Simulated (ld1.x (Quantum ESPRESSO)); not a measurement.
# How the scale of all radii shapes an ultrasoft potential for V, part 2 of 2

Aim: generate and test one potential in full, then change the scale of all radii and see what happens to hardness, ghosts and transferability.

ld1.x (Quantum ESPRESSO) 7.5; first potential Wu–Cohen, scalar-relativistic. Step numbers count through all parts.

### 4 Does it scatter like the atom?

Taken from the files of the generation run. The phase is arctan(r·u′/u) with u = r·R, unwrapped, with energies in Ry. A pole is an energy at which the radial function vanishes at the test radius. The pseudo phase is shifted by a multiple of π to meet the all-electron one at the reference energy. Levels narrower than the energy grid can be missing from the poles. The last column is the largest difference on the grid between −1 and +1 Ry.

```tsv
channel	radius (bohr)	reference (Ry)	poles AE	poles PS	window around the reference with phases within 0.05 rad (Ry)	largest difference near zero (rad)
s	2.92	-0.38	1.20	1.20	below 3.3	0.000
p	2.92	-0.13	-3.27, 2.02	-3.27, 2.03	below 4.4	0.000
d	2.92	-0.43	-0.29, 3.40	-0.29, 3.51	below 4.8	0.001
```

Phases (rad) along the scan:

```csv
E (Ry),d AE,d PS,p AE,p PS
-5.00,1.418,1.418,1.407,1.407
-4.48,1.409,1.409,1.396,1.396
-3.96,1.399,1.399,1.380,1.380
-3.44,1.386,1.386,1.332,1.332
-2.92,1.370,1.370,-1.771,-1.771
-2.40,1.349,1.349,-1.806,-1.806
-1.88,1.318,1.318,-1.846,-1.846
-1.36,1.266,1.266,-1.908,-1.908
-0.84,1.118,1.118,-2.023,-2.023
-0.32,-1.522,-1.522,-2.321,-2.321
0.20,-1.884,-1.884,-3.399,-3.399
0.72,-2.152,-2.152,-4.311,-4.310
1.24,-3.015,-3.009,-4.563,-4.563
1.76,-4.173,-4.164,-4.674,-4.674
2.28,-4.499,-4.492,-4.745,-4.744
2.80,-4.628,-4.619,-4.805,-4.803
3.32,-4.703,-4.692,-4.872,-4.867
3.84,-4.762,-4.745,-4.971,-4.959
4.36,-4.821,-4.793,-5.182,-5.143
4.88,-4.898,-4.845,-5.976,-5.762
```

### 5 Plane-wave convergence, by spherical Bessel functions

This step uses the generator's waves and projectors in a separate script. Basis: spherical Bessel functions vanishing at 20 bohr, q² up to the cutoff; potential fixed at the reference.

All-electron valence levels (Ry): 4s -0.3794, 3p -3.2855, 4p -0.1298, 3d -0.4317. The lowest levels of each channel (Ry) by cutoff; the last column sums, over occupied levels, occupation times the distance from the level at 400 Ry. A positive value at high cutoff is not a bound level.

```csv
cutoff (Ry),s #1,p #1,p #2,d #1,f #1,Σ f·Δε (mRy)
8,-0.3793,-3.1836,-0.0733,-0.3728,0.0930,816.6
10,-0.3793,-3.2410,-0.0778,-0.4068,0.0930,367.9
15,-0.3794,-3.2820,-0.0866,-0.4287,0.0930,51.8
18,-0.3794,-3.2845,-0.0917,-0.4313,0.0930,26.1
25,-0.3794,-3.2851,-0.1186,-0.4315,0.0930,8.3
30,-0.3794,-3.2854,-0.1282,-0.4317,0.0930,1.7
35,-0.3794,-3.2854,-0.1289,-0.4317,0.0930,0.8
40,-0.3794,-3.2854,-0.1291,-0.4317,0.0930,0.7
45,-0.3794,-3.2854,-0.1295,-0.4317,0.0930,0.3
400,-0.3794,-3.2855,-0.1298,-0.4318,0.0930,0.0
```

The sum stays within 10 mRy from 25 Ry and within 1 mRy from 35 Ry. The sum leaves out empty levels, which can need more. Ghost test: no level below the all-electron spectrum of its channel (s, p, d, f tested).

### 6 Now with scale of all radii = 0.99

File V.in:

```
 &input
   title='V', zed=23., rel=1, dft='WC', iswitch=3,
   config='[Ar] 3d3 4s1.5 4p0.5',
   nld=3, rlderiv=2.85, eminld=-5.0, emaxld=5.0, deld=0.02
 /
 &inputp
   pseudotype=3, tm=.true., lloc=-2, rcloc=2.32,
   nlcc=.true., rcore=1.90,
   which_augfun='PSQ', rmatch_augfun=1.82,
   file_pseudopw='V.UPF', file_wfcaegen='ae.wfc', file_wfcncgen='nc.wfc', file_beta='beta', file_chi='chi', file_wfcusgen='us.wfc'
 /
6
4S  1  0   1.50   0.00  2.22  2.62  0.0
4S  1  0   0.00   1.25  2.22  2.62  0.0
3P  2  1   6.00   0.00  1.58  2.06  0.0
4P  3  1   0.50   0.00  1.58  2.06  0.0
3D  3  2   3.00   0.00  1.78  2.32  0.0
3D  3  2   0.00   0.40  1.78  2.32  0.0
 &test
   configts(1)='3p6 3d3 4s1.5 4p0.5'
 /
```

The run is started by

```console
$ ld1.x < V.in > V.out
```

The output, V.out (without the banner and most projector matrices):

```text
     Program LD1 v.7.5
     [... all-electron run as in step 2 ...]


     --------------------- Generating US pseudopotential ---------------------

      Generating local potential from pseudized AE potential:
      Matching radius rcloc =   2.3200
      Enforcing V''(0)=0 (lloc=-2)

      Local pseudo, rcloc= 2.315 Estimated cut-off energy=     6.06 Ry

      Computing core charge for nlcc:

       r > 1.92 : true rho core
       r < 1.92 : rho core = a sin(br)/r    a=   0.19  b=   1.46

      Integrated core pseudo-charge :   0.29
      Wfc-us  4S rcutus= 2.623  Estimated cut-off energy=     6.36 Ry
      Wfc-us  4S rcutus= 2.623  Estimated cut-off energy=     9.62 Ry
      Wfc-us  3P rcutus= 2.043  Estimated cut-off energy=    20.82 Ry
      Wfc-us  4P rcutus= 2.043  Estimated cut-off energy=    39.56 Ry
      Wfc-us  3D rcutus= 2.315  Estimated cut-off energy=    21.83 Ry
      Wfc-us  3D rcutus= 2.315  Estimated cut-off energy=    38.98 Ry

     Q pseudized with Bessel functions
     Expected ecutrho=     129.2045 due to l1=  2   l2=  2

     ------------------- End of pseudopotential generation -------------------

     [... all-electron run as in step 2 ...]


     Computing logarithmic derivative in   2.84560
     Computing logarithmic derivative in   2.84560
     Computing the partial wave expansion
     R is outside the sphere for l=    0 j= 0.00
     R is outside the sphere for l=    0 j= 0.00
     R is outside the sphere for l=    1 j= 0.00
     R is outside the sphere for l=    1 j= 0.00
     R is outside the sphere for l=    2 j= 0.00
     R is outside the sphere for l=    2 j= 0.00

     ---------------------- Testing the pseudopotential ----------------------

     V
     scalar relativistic calculation

     atomic number is 23.00   valence charge is 11.00
     dft =WC   lsd =0 sic =0 latt =0  beta=0.20 tr2=1.0E-14
     mesh =1181 r(mesh) = 100.93793 xmin = -7.00 dx = 0.01250

     n l     nl             e AE (Ry)        e PS (Ry)    De AE-PS (Ry)
     2 1     3P   1( 6.00)       -3.28546       -3.28545       -0.00000
     3 2     3D   1( 3.00)       -0.43174       -0.43174       -0.00000
     1 0     4S   1( 1.50)       -0.37935       -0.37935       -0.00000
     3 1     4P   1( 0.50)       -0.12981       -0.12981       -0.00000

     eps = 1.9E-15  iter =  4

     Etot =   -1897.143172 Ry,    -948.571586 Ha,  -25811.947810 eV
     Etotps =   -96.999792 Ry,     -48.499896 Ha,   -1319.749400 eV

     Ekin =      15.768811 Ry,       7.884405 Ha,     214.545602 eV
     Encl =    -165.068970 Ry,     -82.534485 Ha,   -2245.877754 eV
     Ehrt =      78.898363 Ry,      39.449181 Ha,    1073.466913 eV
     Ecxc =     -12.899288 Ry,      -6.449644 Ha,    -175.503757 eV
     (Ecc =      -0.114819 Ry,      -0.057410 Ha,      -1.562193 eV)
     Epseu=     -13.698707 Ry,      -6.849353 Ha,    -186.380403 eV

     ---------------------- End of pseudopotential test ----------------------
```

Run time: 3.5 s. Hardware: 1 thread, shared host. This counts the later configuration tests of the new file too.

The test run was repeated on this file; only its results are given.

3 tests gave no usable energy difference (3p6 3d4 4s1 4p0; 3p6 3d3.5 4s1.5 4p0; 3p6 3d4 4s0 4p0); the test run stopped with "negative rho".

Excitation and ionisation energies from 3p6 3d3 4s1.5 4p0.5, with the error of the potential.

```tsv
valence configuration	charge	ΔE all-electron (eV)	error AE − PS (meV)
3p6 3d3 4s2 4p0	0	-1.677	-4.1
3p6 3d3 4s1 4p0	+1	6.082	-11
3p6 3d3 4s0 4p0	+2	20.235	-24
3p6 3d3 4s1.5 4p0	+0.5	1.430	-7.0
```

With this change the loose cutoff goes from 25 Ry to 30 Ry, the largest error in the tests that it solved is -24 meV (3p6 3d3 4s0 4p0) and there is no bound ghost.

### 7 Comparison

What follows sums up all 2 parts.

Cutoffs, loose and tight: the cutoffs (Ry, on a coarse ladder) from which the occupation-weighted sum of valence levels, in a spherical-Bessel basis at the reference potential, stays within 10 and 1 mRy of its value at 400 Ry; empty and scattering waves don't count. The number of plane waves in a given cell goes as the cutoff to the power 3/2; it is given for the loose cutoff, relative to the first potential. Test errors are all-electron less pseudo. The phase difference is the largest within 1 Ry of zero, over the channels with partial waves. A dash means not determined. The table holds 6 more runs of the series, not printed above.

| scale of all radii | outcome | cutoff, loose | cutoff, tight | plane waves, relative | bound ghosts | largest test error (meV) | phase difference near zero (rad) | lowest overlap eigenvalue (Bessel basis) |
| --- | --- | --- | --- | --- | --- | --- | --- | --- |
| 0.75 | failed: chargeps: negative rho | – | – | – | – | – | – | – |
| 0.88 | failed: chargeps: negative rho | – | – | – | – | – | – | – |
| 0.99 | generated | 30 Ry | 35 Ry | 1.31 | none | -24 (3 tests unsolved) | 0.001 | 0.083 |
| 1 (first) | generated | 25 Ry | 35 Ry | 1.00 | none | -31 (3 tests unsolved) | 0.001 | 0.083 |
| 1.05 | generated | 18 Ry | 30 Ry | 0.61 | none | -7.4 (3 tests unsolved) | 0.004 | 0.165 |
| 1.17 | failed: chargeps: negative rho | – | – | – | – | – | – | – |
| 1.26 | failed: run_pseudo: Errors in PS-KS equation | – | – | – | – | – | – | – |
| 1.36 | failed: chargeps: negative rho | – | – | – | – | – | – | – |

**Reading.** The loose cutoff is 30 Ry at 0.99, 25 Ry at 1 and 18 Ry at 1.05. 

The first potential by itself. By total energies transferability is fair where solved: the largest error is 31 meV on 20.2 eV, for 3p6 3d3 4s0 4p0. The test run broke off, so later configurations gave nothing; the verdict rests on few tests. By its cutoff, 25 Ry for the looser tolerance, it is soft on the atom at that tolerance. The slowest occupied level is 4p: taken alone it needs 35 Ry to come within 1 mRy, against 18 Ry for 3p.
